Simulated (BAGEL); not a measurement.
**[C2H3BCl2]+ (SMILES [CH2][CH+]B(Cl)Cl): UHF/cc-pVDZ (density fitting with qzvpp-jkfit)**

Aim: the vertical ionisation energy of [C2H3BCl2]+ at UHF/cc-pVDZ (density fitting with qzvpp-jkfit), from 2 runs. 

Program for the calculation: BAGEL 1.2.2.

1 further run of the same task is left out (set aside as unsound or not needed). Runs told in other sessions of the task aren't counted.

## Step 1: Starting point

[C2H3BCl2]+ has 8 atoms, charge +1, and is taken as a doublet. As SMILES, `[CH2][CH+]B(Cl)Cl`. The coordinates come from a GFN2-xTB relaxation. This is one conformer, not always the lowest.

Bond lengths: C1–C2 1.308 Å, C2–B3 1.630 Å, B3–Cl4 1.691 Å, B3–Cl5 1.674 Å, C1–H6 1.088 Å, C1–H7 1.081 Å, C2–H8 1.087 Å. Angles: C1–C2–B3 126.2°, C2–B3–Cl4 111.9°, C2–B3–Cl5 118.9°, Cl4–B3–Cl5 129.2°, C1–C2–H8 122.9°, B3–C2–H8 110.9°, C2–C1–H6 120.7°, C2–C1–H7 125.8°, H6–C1–H7 113.4°.

## Step 2: The energy at UHF/cc-pVDZ (density fitting with qzvpp-jkfit)

The input, calc.json:

```json
{ "bagel" : [

{
  "title" : "molecule",
  "basis" : "cc-pvdz.json",
  "df_basis" : "qzvpp-jkfit",
  "angstrom" : true,
  "geometry" : [
    { "atom" : "C", "xyz" : [       0.032910,      -0.814150,       1.031200 ] },
    { "atom" : "C", "xyz" : [       0.068300,       0.333400,       0.405360 ] },
    { "atom" : "B", "xyz" : [      -0.059630,       0.556770,      -1.204350 ] },
    { "atom" : "Cl", "xyz" : [      -1.513670,      -0.055230,      -1.812130 ] },
    { "atom" : "Cl", "xyz" : [       1.174130,       1.349160,      -2.011460 ] },
    { "atom" : "H", "xyz" : [       0.262120,      -0.875990,       2.093370 ] },
    { "atom" : "H", "xyz" : [      -0.175380,      -1.774730,       0.580170 ] },
    { "atom" : "H", "xyz" : [       0.211220,       1.280770,       0.917840 ] }
  ]
},

{ "title" : "uhf", "charge" : 1, "nopen" : 1 },

{ "title" : "print", "file" : "orbitals.molden", "orbitals" : true }

]}
```

The basis set cc-pVDZ is read from a file made from the Basis Set Exchange's data (not shown).

Started as:

```console
$ BAGEL_NUM_THREADS=1 BAGEL calc.json > calc.out
```

The log of the run:

```text
* using 1 threads per process

  ===============================================================
  ===============================================================

  *** Geometry ***

  { "atom" : "C", "xyz" : [      0.062191,     -1.538521,      1.948686 ] },
  { "atom" : "C", "xyz" : [      0.129068,      0.630035,      0.766019 ] },
  { "atom" : "B", "xyz" : [     -0.112684,      1.052143,     -2.275892 ] },
  { "atom" : "Cl", "xyz" : [     -2.860422,     -0.104370,     -3.424429 ] },
  { "atom" : "Cl", "xyz" : [      2.218784,      2.549543,     -3.801109 ] },
  { "atom" : "H", "xyz" : [      0.495335,     -1.655381,      3.955896 ] },
  { "atom" : "H", "xyz" : [     -0.331420,     -3.353754,      1.096362 ] },
  { "atom" : "H", "xyz" : [      0.399148,      2.420305,      1.734466 ] },

  Number of auxiliary basis functions:      535

  Since a DF basis is specified, we compute 2- and 3-index integrals:
    o Being stored without compression. Storage requirement is 0.037 GB

  Number of basis functions:       93
  Number of electrons      :       54

    * METHOD: MOLECULE                             0.26

  *** Open-shell HF ***

  === Nuclear Repulsion ===
   233.9114796543

      * DIIS with orbital gradients will be used.

  === UHF iteration (cc-pvdz.json) ===
      0      -1020.76536332          0.01751471           0.17
      1      -1020.85692624          0.00868064           0.17
      2      -1020.87425505          0.00512204           0.17
      3      -1020.88225693          0.00229928           0.17
      4      -1020.88976088          0.00182763           0.17
      5      -1020.89444225          0.00166671           0.21
      6      -1020.90345446          0.00129926           0.22
      7      -1020.90867652          0.00078819           0.22
      8      -1020.90994927          0.00077449           0.18
      9      -1020.91064028          0.00065856           0.17
     10      -1020.91085467          0.00029143           0.17
     11      -1020.91099562          0.00012848           0.17
     12      -1020.91104105          0.00005614           0.17
     13      -1020.91104991          0.00002766           0.18
     14      -1020.91105081          0.00001374           0.22
     15      -1020.91105116          0.00000683           0.22
     16      -1020.91105122          0.00000322           0.22
     17      -1020.91105125          0.00000123           0.17
     18      -1020.91105125          0.00000071           0.17
     19      -1020.91105125          0.00000040           0.17
     20      -1020.91105125          0.00000026           0.17
     21      -1020.91105125          0.00000015           0.18
     22      -1020.91105125          0.00000009           0.17
     23      -1020.91105125          0.00000004           0.17
     24      -1020.91105125          0.00000002           0.17
     25      -1020.91105125          0.00000001           0.17
     26      -1020.91105125          0.00000001           0.17
    * SCF iteration converged.

    * S^2 (UHF) is 0.7591

    * Permanent dipole moment:
           (   -0.289881,     0.933845,    -2.858773) a.u.

    * METHOD: UHF                                  5.11

    * METHOD: PRINT                                0.01

  ===============================================================
```

Wall time 5.7 s (1 thread of Arm Neoverse V2, shared host); peak memory 0.15 GiB.

## Step 3: Singlet [C2H3BCl2]2+

The input, input.json:

```json
{ "bagel": [

{
  "title": "molecule",
  "basis": "cc-pvdz.json",
  "df_basis": "qzvpp-jkfit",
  "angstrom": "true",
  "geometry": [
    { "atom": "C", "xyz": [       0.032910,      -0.814150,       1.031200 ] },
    { "atom": "C", "xyz": [       0.068300,       0.333400,       0.405360 ] },
    { "atom": "B", "xyz": [      -0.059630,       0.556770,      -1.204350 ] },
    { "atom": "Cl", "xyz": [      -1.513670,      -0.055230,      -1.812130 ] },
    { "atom": "Cl", "xyz": [       1.174130,       1.349160,      -2.011460 ] },
    { "atom": "H", "xyz": [       0.262120,      -0.875990,       2.093370 ] },
    { "atom": "H", "xyz": [      -0.175380,      -1.774730,       0.580170 ] },
    { "atom": "H", "xyz": [       0.211220,       1.280770,       0.917840 ] }
  ]
},

{
  "title": "hf",
  "charge": 2
},

{
  "title": "print",
  "file": "orbitals.molden",
  "orbitals": "true"
}

]}
```

The basis set cc-pVDZ is read from a file made from the Basis Set Exchange's data (not shown).

Started as:

```console
$ BAGEL_NUM_THREADS=1 BAGEL input.json > input.out
```

The log of the run:

```text
* using 1 threads per process

  ===============================================================
  ===============================================================

  *** Geometry ***

  { "atom" : "C", "xyz" : [      0.062191,     -1.538521,      1.948686 ] },
  { "atom" : "C", "xyz" : [      0.129068,      0.630035,      0.766019 ] },
  { "atom" : "B", "xyz" : [     -0.112684,      1.052143,     -2.275892 ] },
  { "atom" : "Cl", "xyz" : [     -2.860422,     -0.104370,     -3.424429 ] },
  { "atom" : "Cl", "xyz" : [      2.218784,      2.549543,     -3.801109 ] },
  { "atom" : "H", "xyz" : [      0.495335,     -1.655381,      3.955896 ] },
  { "atom" : "H", "xyz" : [     -0.331420,     -3.353754,      1.096362 ] },
  { "atom" : "H", "xyz" : [      0.399148,      2.420305,      1.734466 ] },

  Number of auxiliary basis functions:      535

  Since a DF basis is specified, we compute 2- and 3-index integrals:
    o Being stored without compression. Storage requirement is 0.037 GB

  Number of basis functions:       93
  Number of electrons      :       54

    * METHOD: MOLECULE                             0.26

  *** RHF ***

  === Nuclear Repulsion ===
   233.9114796543

      * DIIS with orbital gradients will be used.

  === RHF iteration (cc-pvdz.json) ===
      0      -1020.06859121          0.01224868           0.08
      1      -1020.17776468          0.00889386           0.08
      2      -1020.22709758          0.00251136           0.08
      3      -1020.24088984          0.00150960           0.08
      4      -1020.24767455          0.00112373           0.08
      5      -1020.25386080          0.00077811           0.08
      6      -1020.25805504          0.00048998           0.08
      7      -1020.25991116          0.00021803           0.10
      8      -1020.26024737          0.00013434           0.08
      9      -1020.26041054          0.00007233           0.08
     10      -1020.26044314          0.00004117           0.08
     11      -1020.26045099          0.00001991           0.08
     12      -1020.26045326          0.00000965           0.08
     13      -1020.26045367          0.00000430           0.08
     14      -1020.26045373          0.00000253           0.08
     15      -1020.26045375          0.00000165           0.08
     16      -1020.26045376          0.00000133           0.08
     17      -1020.26045377          0.00000098           0.08
     18      -1020.26045378          0.00000065           0.08
     19      -1020.26045378          0.00000037           0.08
     20      -1020.26045378          0.00000022           0.08
     21      -1020.26045378          0.00000012           0.08
     22      -1020.26045378          0.00000007           0.08
     23      -1020.26045378          0.00000003           0.08
     24      -1020.26045378          0.00000002           0.08
     25      -1020.26045378          0.00000002           0.08
     26      -1020.26045378          0.00000001           0.09
    * SCF iteration converged.

    * Permanent dipole moment:
           (    0.088418,     1.739460,    -4.282320) a.u.

    * METHOD: HF                                   2.45

    * METHOD: PRINT                                0.01

  ===============================================================
```

It took 2.9 s on 1 thread of Arm Neoverse V2, shared host; peak memory 0.15 GiB.

## Step 4: Summary of results

At UHF/cc-pVDZ (density fitting with qzvpp-jkfit):

| quantity | value |
| --- | --- |
| doublet [C2H3BCl2]+: total energy | -1020.91105 Eh |
| doublet [C2H3BCl2]+: ⟨S²⟩ | 0.759 |
| singlet [C2H3BCl2]2+: total energy | -1020.26045 Eh |
| singlet [C2H3BCl2]2+: HOMO energy | -22.52 eV |
| singlet [C2H3BCl2]2+: LUMO energy | -16.18 eV |
| singlet [C2H3BCl2]2+: HOMO–LUMO gap | 6.34 eV |
| vertical ionisation energy (to the singlet dication) | 17.704 eV |

Removing an electron at fixed nuclei costs 17.70 eV (1708 kJ/mol). Only the singlet of the ionised species was computed; a triplet could lie lower.
